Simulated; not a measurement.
# In4Se4 sheet: levels of theory

The task, for In4Se4 sheet: compare levels of theory; the runs are relaxing the atoms and single point.

Program: an electronic-structure code. Level of theory: DFT PBE+D3(BJ), scalar-relativistic, plane waves, PAW, and further levels as typed in the inputs. These are calculated values, not measurements.

### Step 1. Starting point

The structure is monoclinic, space group Cm (No. 8). The conventional cell has a = 6.997 Å, b = 4.000 Å, c = 31.700 Å, α = 90.00°, β = 90.00°, γ = 90.00°. Around Se (site symmetry m) lie 3 In at 2.65 to 2.67 Å. In (site symmetry m) has 3 Se at 2.65 to 2.67 Å and 1 In at 2.79 Å as nearest neighbours.

Structure file:

```
Se In
1.0
     4.00000    0.00000    0.00000
    -2.00000    3.49874    0.00000
     0.00000    0.00000   31.70000
Se In
4 4
Direct
  0.33333 0.66667 0.28391
  0.33333 0.66667 0.45363
  0.00000 0.00000 0.54637
  0.00000 0.00000 0.71609
  0.00000 0.00000 0.32476
  0.00000 0.00000 0.41278
  0.66667 0.33333 0.58722
  0.66667 0.33333 0.67524
```

### Step 2. Relaxing the atoms: In4Se4 sheet, no spin

File input.yaml:

```yaml
crystal:
  lattice:
    - [4.0, 0.0, 0.0]
    - [-2.0, 3.4987426313, 0.0]
    - [0.0, 0.0, 31.7]
  atoms:
    - { symbol: Se, position: [0.3333333333, 0.6666666667, 0.2839116719] }
    - { symbol: In, position: [0.0, 0.0, 0.3247634069] }
    - { symbol: In, position: [0.0, 0.0, 0.4127760252] }
    - { symbol: Se, position: [0.3333333333, 0.6666666667, 0.4536277603] }
    - { symbol: Se, position: [0.0, 0.0, 0.5463722397] }
    - { symbol: In, position: [0.6666666667, 0.3333333333, 0.5872239748] }
    - { symbol: In, position: [0.6666666667, 0.3333333333, 0.6752365931] }
    - { symbol: Se, position: [0.0, 0.0, 0.7160883281] }
  periodic: [true, true, false]
scf:
  occupations: { method: gaussian, width: 0.02 }
  n_extra_bands: 6
output:
  forces: true
  stress: false
  write_density: true
  write_potential: true
  elf: true
  volumetric_format: npy
kpoints:
  mp_grid: { grid: [10, 10, 1] }
hamiltonian:
  xc: pbe
  dispersion: d3bj
relax:
  f_tol: 0.004
  max_steps: 100
```

Command:

```console
dft run input.yaml --threads 4 --pin off --max-ram 12288MiB --backend cpu --events-out ev --progress --plain --runs-dir out
```

Log:

```text
Warning: crystal.periodic: the lattice vector that does not repeat stood 0.000° off the slab's normal, 31.700 Å along it as the deck builds it. The run solves the slab on a vector along the normal, 51.200 Å long, with every atom where it was (on the deck's vector they left 18.00 Å outside them, and the widest stretch free of ions among them is 2.94 Å). A fractional position that the run reports is one of the run's cell, which starts as this one, and not of the deck's: it goes into a deck with that cell's vectors. The slab on that cell runs as it stands in a deck that lists each atom with its symbol and moment, types crystal.periodic and leaves out crystal.checkpoint, crystal.saddle_side, crystal.structure_sha256, crystal.space_group, crystal.setting, crystal.reduce_to_primitive, crystal.supercell, crystal.defects and each atom's wyckoff. Where those keys changed the vectors of the plane, lay the indices of each lattice_plane and lattice_line anew on these rows. Along the normal they count this vector already. An outside_sphere can name other atoms there (type this run's as sites). In the order of the run's atom list the slab is: crystal.lattice: [[4.0, 0.0, 0.0], [-2.0, 3.4987426313, 0.0], [0.0, -0.0, 51.20000000308]]; position: [0.3333333333, 0.6666666667, 0.1757812499743866]; position: [0.0, 0.0, 0.20107421871309944]; position: [0.0, 0.0, 0.25556640621196985]; position: [0.3333333333, 0.6666666667, 0.2808593750125968]; position: [0.0, 0.0, 0.3382812499501581]; position: [0.6666666667, 0.3333333333, 0.363574218750785]; position: [0.6666666667, 0.3333333333, 0.41806640624965535]; position: [0.0, 0.0, 0.44335937498836825];
Warning: RAYON_NUM_THREADS=4 ignored (pool sized by the plan → 4); use --threads N
crystal.periodic: the lattice vector that does not repeat stood 0.000° off the slab's normal, 31.700 Å along it as the deck builds it. The run solves the slab on a vector along the normal, 51.200 Å long, with every atom where it was (on the deck's vector they left 18.00 Å outside them, and the widest stretch free of ions among them is 2.94 Å). A fractional position that the run reports is one of the run's cell, which starts as this one, and not of the deck's: it goes into a deck with that cell's vectors. The slab on that cell runs as it stands in a deck that lists each atom with its symbol and moment, types crystal.periodic and leaves out crystal.checkpoint, crystal.saddle_side, crystal.structure_sha256, crystal.space_group, crystal.setting, crystal.reduce_to_primitive, crystal.supercell, crystal.defects and each atom's wyckoff. Where those keys changed the vectors of the plane, lay the indices of each lattice_plane and lattice_line anew on these rows. Along the normal they count this vector already. An outside_sphere can name other atoms there (type this run's as sites). In the order of the run's atom list the slab is: crystal.lattice: [[4.0, 0.0, 0.0], [-2.0, 3.4987426313, 0.0], [0.0, -0.0, 51.20000000308]]; position: [0.3333333333, 0.6666666667, 0.1757812499743866]; position: [0.0, 0.0, 0.20107421871309944]; position: [0.0, 0.0, 0.25556640621196985]; position: [0.3333333333, 0.6666666667, 0.2808593750125968]; position: [0.0, 0.0, 0.3382812499501581]; position: [0.6666666667, 0.3333333333, 0.363574218750785]; position: [0.6666666667, 0.3333333333, 0.41806640624965535]; position: [0.0, 0.0, 0.44335937498836825];
scf.n_extra_bands = 6 over 58 filled bands (N_el = 116.0): the run solves 64 bands
Engine: dft, x86_64-unknown-linux-gnu
Pseudopotentials: kind: paw
Pseudopotential: Se, paw, valence charge 16, recommended cutoff 420 eV (normal), Se.paw
Pseudopotential: In, paw, valence charge 13, recommended cutoff 420 eV (normal), In.paw
Functional definition: PBE
  parameter kappa = 0.804
  parameter beta = 0.06672455060314922
  exchange = pbe_x(kappa = kappa, mu = beta*pi^2/3)
  correlation = pbe_c(beta = beta)
Crystal: 8 atoms, lattice volume = 716.542 Å³
Basis set: ecut = 420 eV, 14079 PW (Γ), exchange–correlation on 54×54×720 points (8 copies of the dense FFT grid, shifted against one another)
Bands: 64, of which v1, the nominal top of the filled ones, is band 58 counted from 1 (57 counted from 0)
Symmetry: 2 space group operations
Space group: Cm (ITA 8), of the structure as read, at distance tolerance 8.9e-5 Å
k-points: 31 of 100 (time reversal used)
Non-local potential: Se, projectors of the file, l = 0: 2, l = 1: 2, l = 2: 3, l = 3: 1
Non-local potential: In, projectors of the file, l = 0: 2, l = 1: 2, l = 2: 2, l = 3: 2
PAW form: soft (Blöchl's): semilocal exchange-correlation on the pseudo side does not see the compensation charge
PAW one-centre angular grid: Se, 590 points (default); XC on 64 Gauss nodes
PAW one-centre angular grid: In, 590 points (default); XC on 64 Gauss nodes
Initial density: superposition of atomic densities (neutral atoms: chi_scale 0, normalization atom), corrected by the library's trained network
Initial wavefunctions: pseudopotential atomic-orbital guess
Functional: x = pbe(κ = 0.804, μ = 0.2195149727645171), c = pbe(β = 0.06672455060314922)
SCF iter   1: F=—  HF=-44273.895085 eV  |F-HF|=—  |Δ(HF+E_count)|=         —  Δρ=1.24e-3  dr2=7.84e-2  ethr=1.77e-3  ⟨swp⟩=10.1  Hψ=9938  notcnv=0
preconditioner: auto → Resta (q_TF=auto, 2.014 Å⁻¹)  ε∞=1.9  [insulator: Δε(μ)=1.082 eV  Ē_g=12.723 eV  σ=0.020 eV  W_gap=1.00  n_scr=122 (ndim 8)  ℏωp=12.1 eV  f_vac=0.668  D(μ)=0.00/eV (n_scr^D=0)  ε∞_Penn≈1.9  vacuum switching on, ρ_ref=1.2e-2 e/Å³]
SCF iter   2: F=—  HF=-44273.902820 eV  |F-HF|=—  |Δ(HF+E_count)|=   7.74e-3  Δρ=1.32e-3  dr2=1.80e-1  ethr=6.76e-5  ⟨swp⟩=4.0  Hψ=4183  notcnv=0  defer=60
SCF iter   3: F=—  HF=-44273.884764 eV  |F-HF|=—  |Δ(HF+E_count)|=   1.81e-2  Δρ=3.53e-4  dr2=4.17e-3  ethr=6.76e-5  ⟨swp⟩=3.0  Hψ=2442  notcnv=0  defer=60
SCF iter   4: F=—  HF=-44273.884740 eV  |F-HF|=—  |Δ(HF+E_count)|=   2.39e-5  Δρ=1.92e-4  dr2=4.82e-4  ethr=3.60e-6  ⟨swp⟩=3.3  Hψ=3805  notcnv=0  defer=60
SCF iter   5: F=—  HF=-44273.884845 eV  |F-HF|=—  |Δ(HF+E_count)|=   1.05e-4  Δρ=7.40e-5  dr2=1.88e-4  ethr=4.16e-7  ⟨swp⟩=2.7  Hψ=3239  notcnv=0  defer=60
SCF iter   6: F=—  HF=-44273.884930 eV  |F-HF|=—  |Δ(HF+E_count)|=   8.48e-5  Δρ=4.90e-5  dr2=1.57e-4  ethr=1.62e-7  ⟨swp⟩=2.4  Hψ=2523  notcnv=0  defer=60
SCF iter   7: F=—  HF=-44273.884929 eV  |F-HF|=—  |Δ(HF+E_count)|=   2.95e-7  Δρ=1.63e-5  dr2=7.44e-6  ethr=1.35e-7  ⟨swp⟩=2.0  Hψ=2263  notcnv=0  defer=60
SCF iter   8: F=—  HF=-44273.884933 eV  |F-HF|=—  |Δ(HF+E_count)|=   3.08e-6  Δρ=7.20e-6  dr2=5.51e-7  ethr=6.41e-9  ⟨swp⟩=2.8  Hψ=3218  notcnv=0  defer=60
SCF iter   9: F=-44273.884933 eV  HF=-44273.884933 eV  |F-HF|=6.40e-8  |Δ(HF+E_count)|=   4.47e-7  Δρ=2.70e-6  dr2=1.49e-7  ethr=3.45e-10  ⟨swp⟩=13.3  Hψ=20292  notcnv=0
SCF 1 converged in 9 iterations: F = -44273.884933 eV  dr2 = 1.49e-7
  Residual-converged pass: ⟨swp⟩=1.0  Hψ=2109  notcnv=0  max |occ|·‖R‖ = 7.0e-9 eV (tolerance 1.0e-8 eV)  dr2=1.49e-7  dr2_onsite=7.44e-9  max |Δocc| = 0.0e0
relax step   1: F+E_penalty+E_count = -44273.88493291 eV  Δ(F+E_penalty+E_count) = +0.000e0 eV  max|allowed force component| = 4.683e-2 eV/Å  Δτ_max = 0.0000 Å  (9 SCF iters, dr2 threshold 4.00e-7 eV, accepted)
[... 13 lines left out ...]
relax step   2: F+E_penalty+E_count = -44273.88540342 eV  Δ(F+E_penalty+E_count) = -4.705e-4 eV  max|allowed force component| = 6.069e-2 eV/Å  Δτ_max = 0.0336 Å  (8 SCF iters, dr2 threshold 1.37e-7 eV, accepted)
[... 10 lines left out ...]
relax step   3: F+E_penalty+E_count = -44273.88596365 eV  Δ(F+E_penalty+E_count) = -5.602e-4 eV  max|allowed force component| = 3.149e-3 eV/Å  Δτ_max = 0.0144 Å  (7 SCF iters, dr2 threshold 2.30e-7 eV, accepted)
[... 7 lines left out ...]
relax step   4: F+E_penalty+E_count = -44273.88596370 eV  Δ(F+E_penalty+E_count) = -4.379e-8 eV  max|allowed force component| = 3.173e-3 eV/Å  Δτ_max = 0.0000 Å  (4 SCF iters, accepted)
NSCF: frozen V_eff on 31 k-points
the band table was solved once a step of the walk had ended and its energy, with any forces and stress, was formed, with the checks that follow a solve (10892 applications of the Hamiltonian). They found nothing against the state; the energy, forces and stress were not computed again (output.eigenvalues in the input reference)
WARN: The output density's exchange-correlation potential varies sharply where the density is thin. Do not read a vacuum level from v_tot or v_xc, or from such a field of the output density. On a cell that repeats whose density bears no net charge and no dipole along the vacuum's axis use v_es (v_loc + v_h of the components); under efield.dipole_correction with no amplitude use v_es + v_field, which holds any external_charges[].barrier, or the levels of the report's work_function block, which leave it out; under a non-zero efield.amplitude the vacuum is tilted and has no level; on a cell that repeats and bears such a dipole with no correction it is tilted too, and efield.dipole_correction with no amplitude gives each side of its ramp a level where efield: is served; in a cell that repeats whose density bears a net charge (total_charge, or a fill off its count) it is curved and has none; of a slab under crystal.periodic whose density bears no net charge use v_es, which has a level on each side, short of where the two are joined; of another it falls or rises all the way out and has none; of a slab beside external_charges read slab_vacuum_level instead, which it has where they leave it neutral. The grid or the basis barely resolves most such structure, and the values can differ between equally converged runs; as a rule a tighter scf.convergence.dr2_threshold does not remove it. Where the density itself ripples (under the LDA too) a higher basis.ecutwfc lessens it. The files hold the spikes' plane waves up to the density's cutoff. Files: v_tot_of_output_density and the like, and their columns of v_z.tsv (output.write_potential); v_xc_of_output_density and the like, and their columns of v_comp_z.tsv (output.write_potential_components). Measured: with its Gaussian average of σ = 0.25 Å subtracted twice, the exchange-correlation potential is over 0.1 eV at 2 of the grid points where the equally averaged density (valence and model cores) is under 1e-3 e/Å³, and 0.113 eV at the most among them, at an averaged density of 7.5e-10 e/Å³. See output.write_potential in the manual, Limitations
SCF converged after 4 iterations
Free energy (F): -44273.885964 eV
Harris-Foulkes:  -44273.885964 eV  (|F-HF|=1.11e-9)
Internal energy: -44273.885964 eV  (E = F + TS)
E sigma→0 (E₀):  -44273.885964 eV
Fermi energy:    -5.102728 eV
--- Per-component energies (eV) ---
  E_band       = -3272.054465
  E_kinetic    = 1444.477285
  E_local      = -653415.648435  (includes V_loc(G=0)·N_el)
  E_nonlocal   = -914.102244
  E_hartree    = 325370.107634
  E_xc         = -1276.955261
  E_vxc        = -788.312602  (∫ρ·V_xc dr)
  E_paw        = -24265.535224  (= ΣΔE_a)
  E_vpaw       = -338.662219  (= ΣTr[D̂ρ^β])
  E_aug_tail   = -0.002304  (compensation charges beyond the density's cutoff)
  E_ewald      = 308785.857608
  E_disp       = -2.085021  (pairwise vdW)
  E_smearing   = -0.000000  (= −TS)
  E_closure    = 0.000000  (closes the sum)
  Σ components = -44273.885964   (vs F -44273.885964, Δ=0.00e0)
--- Forces (eV/Å), atoms counted from 1 ---
  atom   1  Se     0.00000000     0.00029855    -0.00003798
  atom   2  In     0.00000000    -0.00070871    -0.00104708
  atom   3  In     0.00000000    -0.00114752     0.00300237
  atom   4  Se     0.00000000     0.00048627    -0.00086637
  atom   5  Se     0.00000000     0.00049132     0.00115253
  atom   6  In     0.00000000     0.00013679    -0.00317235
  atom   7  In     0.00000000     0.00006912     0.00069828
  atom   8  Se     0.00000000     0.00037315     0.00027485
  max |Σ_I F_I| component: 4.25e-6 eV/Å
--- Band table (eV; the first three rows and the last of 31) ---
  k-point 0: bands = ["-52.6751", "-52.6750", "-52.6727", "-52.6725", "-52.6527", "-52.6502", "-52.6491", "-52.6466", "-52.6424", "-52.6385", "-52.6285", "-52.6283", "-52.6208", "-52.6207", "-52.6012", "-52.5988", "-52.5939", "-52.5915", "-52.5893", "-52.5821", "-20.0194", "-20.0115", "-19.8354", "-19.8331", "-19.8274", "-19.8251", "-19.7540", "-19.7515", "-19.7463", "-19.7439", "-19.7405", "-19.7389", "-19.7318", "-19.7302", "-19.5661", "-19.5655", "-19.5577", "-19.5571", "-19.5370", "-19.5286", "-18.6844", "-18.4779", "-18.4243", "-18.3155", "-11.4735", "-11.2817", "-9.3186", "-8.8438", "-6.6048", "-6.5395", "-6.4616", "-6.4433", "-6.4145", "-6.3871", "-6.3610", "-6.3560", "-6.3070", "-5.7123", "-4.5609", "-3.8547", "-3.1310", "-3.0520", "-0.9710", "-0.9192"]
[... 3 lines left out ...]
--- Relaxed structure (4 steps of the walk, 4 accepted, 0 SCFs on fresh bases) ---
  F+E_penalty+E_count = -44273.88596370 eV   max|allowed force component| = 3.173e-3 eV/Å
  cell:  # Å, volume = 716.5425 Å³
    - [4.0, 0.0, 0.0]
    - [-2.0, 3.4987426313, 0.0]
    - [0.0, -0.0, 51.20000000308]
  atoms:
    - { symbol: Se, position: [0.33153140834770867, 0.6630628166954174, 0.17543874096486098] }
    - { symbol: In, position: [-0.000558124720852544, -0.001116249441705088, 0.2007969304548198] }
    - { symbol: In, position: [-0.0005585061763811588, -0.0011170123527623175, 0.2553525291716221] }
    - { symbol: Se, position: [0.33146103629193585, 0.6629220725838718, 0.28064803285022083] }
    - { symbol: Se, position: [0.0006428862515599555, 0.001285772503119911, 0.3385172052289088] }
    - { symbol: In, position: [0.6685622571246006, 0.33712451424920126, 0.36377980078963906] }
    - { symbol: In, position: [0.6684094909455393, 0.33681898189107845, 0.4183352231147627] }
    - { symbol: Se, position: [0.000509551935889237, 0.001019103871778474, 0.44369403727618534] }
```

Run time: 2.3 min. Hardware: 4 threads of AMD EPYC 7R43 (Zen 3), shared host; peak memory 2.1 GiB.

The steps of the relaxation:

```csv
step,E - E(step 1) (eV/cell),largest force component (eV/Å)
1,0.0000,0.0468
2,-0.0005,0.0607
3,-0.0010,0.0031
4,-0.0010,0.0032
```

Step 1 is the start.

The maps below are laid out on this run's own conventional cell (a, b, c = 6.997, 4.000, 51.200 Å).

Density in a lattice plane of the grid's cell (edges 7.00 and 51.20 Å, at 0.000 of the third edge), which holds Se and In.

Ten even steps from ' ' (0.00 e/Å³) to '@' (18.12 e/Å³):
```
            
            
            
            
            
            
            
            
            
            
@@          
            
..      ..  
            
++          
##          
            
            
            
            
```
Columns run along the first of these edges and rows up along the second, over one cell in 6 and 20 even steps from the bottom left corner. Atoms in the plane (fractional): Se at (0.33, 0.18), In at (1.00, 0.20), In at (1.00, 0.26), Se at (0.33, 0.28), Se at (0.00, 0.34), In at (0.67, 0.36), In at (0.67, 0.42), Se at (0.00, 0.44).

ELF in the same plane.

Ten even steps from ' ' (0.00) to '@' (0.87):
```
            
            
            
            
            
            
            
            
            
            
==%%    ..%%
      ==----
**##  ..::**
  ==@@++    
  ::==..  ::
  ::##--  ::
  ++@@++    
            
            
            
```
Columns run along the first of these edges and rows up along the second, over one cell in 6 and 20 even steps from the bottom left corner. Atoms in the plane (fractional): Se at (0.33, 0.18), In at (1.00, 0.20), In at (1.00, 0.26), Se at (0.33, 0.28), Se at (0.00, 0.34), In at (0.67, 0.36), In at (0.67, 0.42), Se at (0.00, 0.44).

Both are smooth fields of the valence electrons: close to the nuclei they are not physical.

Maxima of ELF outside the ion cores: 0.88 beside Se, off the lines to its neighbours, 0.9 Å from Se; 0.81 on the Se–In line, 0.9 Å from Se; 0.80 in the shell around Se, 0.8 Å from Se.

### Step 3. Single point: LDA

It takes the final geometry of step 2.

File input.yaml:

```yaml
crystal:
  lattice:
    - [4.0, 0.0, 0.0]
    - [-2.0, 3.4987426313, 0.0]
    - [0.0, 0.0, 51.2000000031]
  atoms:
    - { symbol: Se, position: [0.3315314083, 0.6630628167, 0.175438741] }
    - { symbol: In, position: [-0.0005581247, -0.0011162494, 0.2007969305] }
    - { symbol: In, position: [-0.0005585062, -0.0011170124, 0.2553525292] }
    - { symbol: Se, position: [0.3314610363, 0.6629220726, 0.2806480329] }
    - { symbol: Se, position: [0.0006428863, 0.0012857725, 0.3385172052] }
    - { symbol: In, position: [0.6685622571, 0.3371245142, 0.3637798008] }
    - { symbol: In, position: [0.6684094909, 0.3368189819, 0.4183352231] }
    - { symbol: Se, position: [0.0005095519, 0.0010191039, 0.4436940373] }
  periodic: [true, true, false]
scf:
  occupations: { method: gaussian, width: 0.01 }
  n_extra_bands: 6
output:
  eigenvalues: true
  eigenstates: { kpoints: [[0.0, 0.0, 0.0]], top_band: c3, e_range: [-3, 4] }
kpoints:
  mp_grid: { grid: [10, 10, 1] }
hamiltonian:
  xc: lda
```

Command:

```console
dft run input.yaml --threads 4 --pin off --max-ram 12288MiB --backend cpu --events-out ev --progress --plain --runs-dir out
```

Log, shortened:

```text
Warning: RAYON_NUM_THREADS=4 ignored (pool sized by the plan → 4); use --threads N
scf.n_extra_bands = 6 over 58 filled bands (N_el = 116.0): the run solves 64 bands
[...]
[... 3 set-up lines as earlier in the session ...]
Functional definition: SPW92
[...]
Crystal: 8 atoms, lattice volume = 716.542 Å³
Basis set: ecut = 420 eV, 14079 PW (Γ)
Bands: 64, of which v1, the nominal top of the filled ones, is band 58 counted from 1 (57 counted from 0)
[... 2 set-up lines as earlier in the session ...]
k-points: 31 of 100 (time reversal used)
[...]
SCF iter   1: F=—  HF=-43365.312249 eV  |F-HF|=—  |Δ(HF+E_count)|=         —  Δρ=3.97e-3  dr2=2.20e-1  ethr=1.77e-3  ⟨swp⟩=10.2  Hψ=9918  notcnv=0
[...]
SCF iter  11: F=-43365.268914 eV  HF=-43365.268914 eV  |F-HF|=3.59e-8  |Δ(HF+E_count)|=   1.20e-7  Δρ=2.26e-6  dr2=4.43e-8  ethr=8.62e-11  ⟨swp⟩=12.0  Hψ=8135  notcnv=0
[...]
NSCF: frozen V_eff on 1 k-points
SCF converged after 11 iterations
Free energy (F): -43365.268914 eV
[...]
E sigma→0 (E₀):  -43365.268914 eV
Fermi energy:    -5.408401 eV
[...]
--- Band table (eV; the first three rows and the last of 31) ---
[...]
```

Wall time 49 s (4 threads of AMD EPYC 7R43 (Zen 3), shared host); peak memory 1.8 GiB.

### Step 4. Single point: PBE

It takes the final geometry of step 2.

input.yaml, as its differences from that of step 3:

```diff
@@ -24,2 +24,2 @@
 hamiltonian:
-  xc: lda
+  xc: pbe
```

Command:

```console
dft run input.yaml --threads 4 --pin off --max-ram 12288MiB --backend cpu --events-out ev --progress --plain --runs-dir out
```

Log, shortened:

```text
Warning: RAYON_NUM_THREADS=4 ignored (pool sized by the plan → 4); use --threads N
scf.n_extra_bands = 6 over 58 filled bands (N_el = 116.0): the run solves 64 bands
[...]
[... 4 set-up lines as earlier in the session ...]
[...]
Crystal: 8 atoms, lattice volume = 716.542 Å³
Basis set: ecut = 420 eV, 14079 PW (Γ)
Bands: 64, of which v1, the nominal top of the filled ones, is band 58 counted from 1 (57 counted from 0)
[... 2 set-up lines as earlier in the session ...]
k-points: 31 of 100 (time reversal used)
[...]
SCF iter   1: F=—  HF=-44271.811077 eV  |F-HF|=—  |Δ(HF+E_count)|=         —  Δρ=1.24e-3  dr2=7.75e-2  ethr=1.77e-3  ⟨swp⟩=10.1  Hψ=9967  notcnv=0
[...]
SCF iter  10: F=-44271.800969 eV  HF=-44271.800969 eV  |F-HF|=2.01e-8  |Δ(HF+E_count)|=   3.91e-8  Δρ=1.20e-6  dr2=2.95e-8  ethr=8.62e-11  ⟨swp⟩=12.3  Hψ=6099  notcnv=0
[...]
NSCF: frozen V_eff on 1 k-points
SCF converged after 10 iterations
Free energy (F): -44271.800969 eV
[...]
E sigma→0 (E₀):  -44271.800969 eV
Fermi energy:    -5.102814 eV
[...]
--- Band table (eV; the first three rows and the last of 31) ---
[...]
```

It took 48 s on 4 threads of AMD EPYC 7R43 (Zen 3), shared host; peak memory 1.9 GiB.

(Part 1 of 2 ends here.)
